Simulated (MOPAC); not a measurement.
# C2H6SSi (SMILES C=CS[SiH3]): AM1

What is the vertical ionisation energy of C2H6SSi at AM1? 

Program for the calculation: MOPAC 23.2.5.

1 further run of the same task is left out (set aside as unsound or not needed).

**1. The molecule**

C2H6SSi has 10 atoms, charge 0, and is taken as a singlet. SMILES: `C=CS[SiH3]`. Geometry: optimised at AM1. This is one conformer, not always the lowest.

Bond lengths: C1–C2 1.331 Å, C2–S3 1.702 Å, S3–Si4 2.315 Å, C1–H5 1.099 Å, C1–H6 1.099 Å, C2–H7 1.099 Å, Si4–H8 1.461 Å, Si4–H9 1.461 Å, Si4–H10 1.462 Å. Some angles: C1–C2–S3 120.9°, C2–S3–Si4 106.6°, C1–C2–H7 121.1°, S3–C2–H7 117.8°, C2–C1–H5 122.9°, C2–C1–H6 121.9°, S3–Si4–H8 103.9°, S3–Si4–H9 111.0°, S3–Si4–H10 111.0°, H5–C1–H6 115.2°.

**2. Vibrational wavenumbers at AM1**

File c2h6ssi.mop:

```
AM1 FORCE THERMO(200,600,200) THREADS=1 AUX(PRECISION=6)
C2H6SSi

C -0.234133 1 2.264756 1 0.237097 1
C -0.278660 1 0.963620 1 0.514349 1
S -1.028996 1 -0.130542 1 -0.551184 1
Si 0.255709 1 -2.055870 1 -0.535481 1
H -0.585711 1 2.683758 1 -0.716098 1
H 0.145788 1 3.000310 1 0.960160 1
H 0.092893 1 0.573680 1 1.472720 1
H -0.522299 1 -3.003473 1 -1.330296 1
H 0.441945 1 -2.549979 1 0.827267 1
H 1.560716 1 -1.819901 1 -1.149908 1
```

Run with:

```console
$ mopac c2h6ssi.mop
```

c2h6ssi.out, cut to the lines that bear on the results:

```text
MOPAC v23.2.5
AM1 CALCULATION RESULTS
[...]
           Empirical Formula: C2 H6 S Si  =    10 atoms
      MOLECULAR POINT GROUP   :   C1
[...]
 DIPOLE           X         Y         Z       TOTAL
 POINT-CHG.     0.567    -0.186     0.717     0.932
 HYBRID        -0.195    -1.191     0.238     1.230
 SUM            0.372    -1.377     0.955     1.716
          GRADIENT NORM =   0.03166
[...]
          ZERO POINT ENERGY      41.866 KCAL/MOL
[...]
 FREQUENCY             8.66         Si 4 -- H  8         +26.2% (999.0%)      0.0%
[...]
 FREQUENCY            59.60         C  1 -- C  2         +26.2% (702.3%)      0.0%
[...]
 FREQUENCY          2240.67         Si 4 -- H  8         +81.5% ( 90.9%)     99.8%
[...]
 FREQUENCY          3154.02         C  2 -- H  7         +41.0% ( 65.8%)     99.9%
[...]
 FREQUENCY          3176.44         C  2 -- H  7         +54.1% ( 74.8%)     99.9%
[...]
 FREQUENCY          3202.81         C  1 -- H  5         +55.4% ( 74.1%)     96.7%
[...]
   TEMP. (K)   PARTITION FUNCTION   H.O.F.    ENTHALPY  HEAT CAPACITY ENTROPY
                                   KCAL/MOL   CAL/MOLE    CAL/K/MOL  CAL/K/MOL
 298.00  VIB.     0.4361D+03                  2638.2307    16.7941    20.9311
         ROT.     0.1210D+06                   888.2803     2.9808    26.2377
         INT.     0.5275D+08                  3526.5110    19.7749    47.1687
         TRA.     0.8284D+27                  1480.4672     4.9680    39.4088
         TOT.                       20.935    5006.9782    24.7429    86.5775
 200.00  VIB.     0.9754D+02                  1252.4069    11.3737    15.3639
         ROT.     0.6651D+05                   596.1613     2.9808    25.0490
[...]
           FORCE CONSTANT IN CARTESIAN COORDINATES (Millidynes/A)
    ATOM   CHEMICAL       X               Y               Z
   NUMBER   SYMBOL  FORCE CONSTANT  FORCE CONSTANT  FORCE CONSTANT
      1       C       14.860385        8.631766        2.144768
      2       C       13.720003        6.906664        1.860843
      3       S        2.545177        3.280102        0.982172
      4      Si        3.240399        4.291791        3.779673
      5       H        2.269977        4.074261        0.398712
      6       H        2.186627        4.135441        0.388763
      7       H        2.156418        4.193478        0.389117
      8       H        0.970172        2.081871        0.254679
      9       H        0.912572        1.941609        0.455197
     10       H        0.422157        0.256933        2.626927
[...]
 * JOB ENDED NORMALLY *
[...]
```

Wall time 0.14 s (1 thread of Arm Neoverse N1, shared host).

**3. The doublet cation: the energy at AM1**

File job.mop:

```
AM1 DISP UHF CHARGE=1 1SCF THREADS=1 AUX(PRECISION=6)
C2H6SSi, AM1

C     -0.234133 1     2.264756 1     0.237097 1
C     -0.278660 1     0.963620 1     0.514349 1
S     -1.028996 1    -0.130542 1    -0.551184 1
Si     0.255709 1    -2.055870 1    -0.535481 1
H     -0.585711 1     2.683758 1    -0.716098 1
H      0.145788 1     3.000310 1     0.960160 1
H      0.092893 1     0.573680 1     1.472720 1
H     -0.522299 1    -3.003473 1    -1.330296 1
H      0.441945 1    -2.549979 1     0.827267 1
H      1.560716 1    -1.819901 1    -1.149908 1
```

Run with:

```console
$ mopac job.mop
```

job.out, cut to the lines that bear on the results:

```text
MOPAC v23.2.5
AM1 CALCULATION RESULTS
[...]
           Empirical Formula: C2 H6 S Si  =    10 atoms
      MOLECULAR POINT GROUP   :   C1
[...]
     SCF FIELD WAS ACHIEVED
[...]
                              SUM =        214.61074 KCAL/MOL = FINAL HEAT OF FORMATION
          TOTAL ENERGY            =       -607.39442 EV
          ELECTRONIC ENERGY       =      -1902.37161 EV
          CORE-CORE REPULSION     =       1294.97719 EV
          COSMO AREA              =        138.42 SQUARE ANGSTROMS
          COSMO VOLUME            =        129.96 CUBIC ANGSTROMS
          IONIZATION POTENTIAL    =         15.757492 EV
          ALPHA SOMO LUMO (EV)    =        -15.865 -7.108
          BETA  SOMO LUMO (EV)    =        -15.757 -8.001
          NO. OF ALPHA ELECTRONS  =         12
          NO. OF BETA  ELECTRONS  =         11
          MOLECULAR WEIGHT        =         90.2149         POINT GROUP:  C1
[...]
              NET ATOMIC CHARGES AND DIPOLE CONTRIBUTIONS
  ATOM NO.   TYPE          CHARGE      No. of ELECS.   s-Pop       p-Pop
    1          C           0.014514        3.9855     1.26361     2.72188
    2          C          -0.431348        4.4313     1.25668     3.17467
    3          S           0.523188        5.4768     1.89067     3.58614
    4         Si           0.547907        3.4521     0.90959     2.54250
    5          H           0.162178        0.8378     0.83782
    6          H           0.184662        0.8153     0.81534
    7          H           0.199973        0.8000     0.80003
    8          H          -0.063628        1.0636     1.06363
    9          H          -0.073328        1.0733     1.07333
   10          H          -0.064120        1.0641     1.06412
 DIPOLE           X         Y         Z       TOTAL
 POINT-CHG.    -0.425     1.395    -0.408     1.514
 HYBRID         0.661     0.462     0.971     1.262
 SUM            0.236     1.857     0.563     1.955
[...]
                    (S**2)  =    0.853315
[...]
 * JOB ENDED NORMALLY *
[...]
```

Wall time 0.04 s (1 thread of Arm Neoverse N1, shared host).

**4. Results**

Level: AM1.

| quantity | value |
| --- | --- |
| run 2, AM1: heat of formation | 20.9 kcal/mol |
| run 2, AM1: lowest harmonic wavenumber | 9 cm⁻¹ |
| run 2, AM1: highest harmonic wavenumber | 3203 cm⁻¹ |
| run 2, AM1: zero-point energy | 175.2 kJ/mol |
| doublet cation: total energy | -22.32133 Eh |
| doublet cation: HOMO energy (over α and β) | -15.76 eV |
| doublet cation: LUMO energy (over α and β) | -8.00 eV |
| doublet cation: heat of formation | 214.6 kcal/mol |
| doublet cation: ⟨S²⟩ | 0.853 |
| vertical ionisation energy (to the doublet cation) | 8.399 eV |

**Reading.** Removing an electron at fixed nuclei costs 8.40 eV (810 kJ/mol). All 24 modes (run 2, AM1) are real, though the softest (9 cm⁻¹) is within numerical noise. ⟨S²⟩ (doublet cation) is 0.85 where a pure doublet has 0.75: the reference is spin-contaminated.
